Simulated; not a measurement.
Debugging the interaction energy of a dimer with the counterpoise correction of BrH2NSi, SMILES N[Si]Br (Python API).

Notebook, run cell by cell (the value of a cell's last expression is shown):

**Cell 1**
```python
import dft as az

FIRST = [
    ("N", (-0.7624, 0.3104, -0.2753)),
    ("Si", (-0.3218, -0.6858, 0.9693)),
    ("Br", (1.8403, -0.8424, 0.7207)),
    ("H", (-0.2429, 1.2543, -0.2135)),
    ("H", (-0.5133, -0.0366, -1.2011)),
]
SECOND = [
    ("N", (0.1076, -1.8731, -3.4529)),
    ("Si", (1.2346, -2.7806, -2.6517)),
    ("Br", (0.0874, -3.6279, -1.0003)),
    ("H", (-0.7261, -2.4838, -3.764)),
    ("H", (-0.3294, -1.1472, -2.8857)),
]

def energy(atoms, ghosts=()):
    molecule = az.Crystal.molecule()
    for symbol, xyz in atoms:
        molecule = molecule.atom(symbol, xyz)
    calc = (
        molecule.calculation()
        .basis(gaussian="def2-SVPD")
        .correlation("MP2")
        .stress()
    )
    deck = calc.input()
    if ghosts:
        deck = deck.set(az.key.basis.gaussian.ghost_atoms, [{"symbol": s, "position_ang": list(xyz)} for s, xyz in ghosts])
    return az.Session.from_dict(deck).plan().execute().report["free_energy_ev"]

# ghost atoms carry the functions of the partner
both = energy(FIRST + SECOND)
alone = energy(FIRST) + energy(SECOND)
ghosted = energy(FIRST, SECOND) + energy(SECOND, FIRST)
print(f"dimer {both:.6f} eV")
print(f"interaction, uncorrected   {96.485332 * (both - alone):8.3f} kJ/mol")
print(f"interaction, counterpoise  {96.485332 * (both - ghosted):8.3f} kJ/mol")
print(f"basis-set superposition    {96.485332 * (alone - ghosted):8.3f} kJ/mol")
```
Output:
```text
Traceback (most recent call last):
  File "<cell 1>", line 34, in <module>
    both = energy(FIRST + SECOND)
  File "<cell 1>", line 31, in energy
    return az.Session.from_dict(deck).plan().execute().report["free_energy_ev"]
           ~~~~~~~~~~~~~~~~~~~~^^^^^^
dft.RefusalError: invalid value for `basis.gaussian`: such a run doesn't read output.stress; remove what it names
```

Why does it end like this?

The fault: a molecule has no stress. Mended:

```diff
--- before
+++ after
@@
         .correlation("MP2")
-        .stress()
     )
```

The cells in order, each with its output:

```python
import dft as az

FIRST = [
    ("N", (-0.7624, 0.3104, -0.2753)),
    ("Si", (-0.3218, -0.6858, 0.9693)),
    ("Br", (1.8403, -0.8424, 0.7207)),
    ("H", (-0.2429, 1.2543, -0.2135)),
    ("H", (-0.5133, -0.0366, -1.2011)),
]
SECOND = [
    ("N", (0.1076, -1.8731, -3.4529)),
    ("Si", (1.2346, -2.7806, -2.6517)),
    ("Br", (0.0874, -3.6279, -1.0003)),
    ("H", (-0.7261, -2.4838, -3.764)),
    ("H", (-0.3294, -1.1472, -2.8857)),
]

def energy(atoms, ghosts=()):
    molecule = az.Crystal.molecule()
    for symbol, xyz in atoms:
        molecule = molecule.atom(symbol, xyz)
    calc = (
        molecule.calculation()
        .basis(gaussian="def2-SVPD")
        .correlation("MP2")
    )
    deck = calc.input()
    if ghosts:
        deck = deck.set(az.key.basis.gaussian.ghost_atoms, [{"symbol": s, "position_ang": list(xyz)} for s, xyz in ghosts])
    return az.Session.from_dict(deck).plan().execute().report["free_energy_ev"]

# ghost atoms carry the functions of the partner
both = energy(FIRST + SECOND)
alone = energy(FIRST) + energy(SECOND)
ghosted = energy(FIRST, SECOND) + energy(SECOND, FIRST)
print(f"dimer {both:.6f} eV")
print(f"interaction, uncorrected   {96.485332 * (both - alone):8.3f} kJ/mol")
print(f"interaction, counterpoise  {96.485332 * (both - ghosted):8.3f} kJ/mol")
print(f"basis-set superposition    {96.485332 * (alone - ghosted):8.3f} kJ/mol")
```

    dimer -158753.310500 eV
    interaction, uncorrected     -7.793 kJ/mol
    interaction, counterpoise     6.386 kJ/mol
    basis-set superposition      14.179 kJ/mol

What to keep in mind:
- Total energies depend on the basis set; only differences at equal settings carry meaning.
- The dimer is a generated trial pose of unrelaxed monomers, not a minimum, so the figure is no binding energy, and the basis set is small.
- The whole script took 47 s on 1 thread of Arm Neoverse V1 (shared host), peak memory 0.82 GiB.
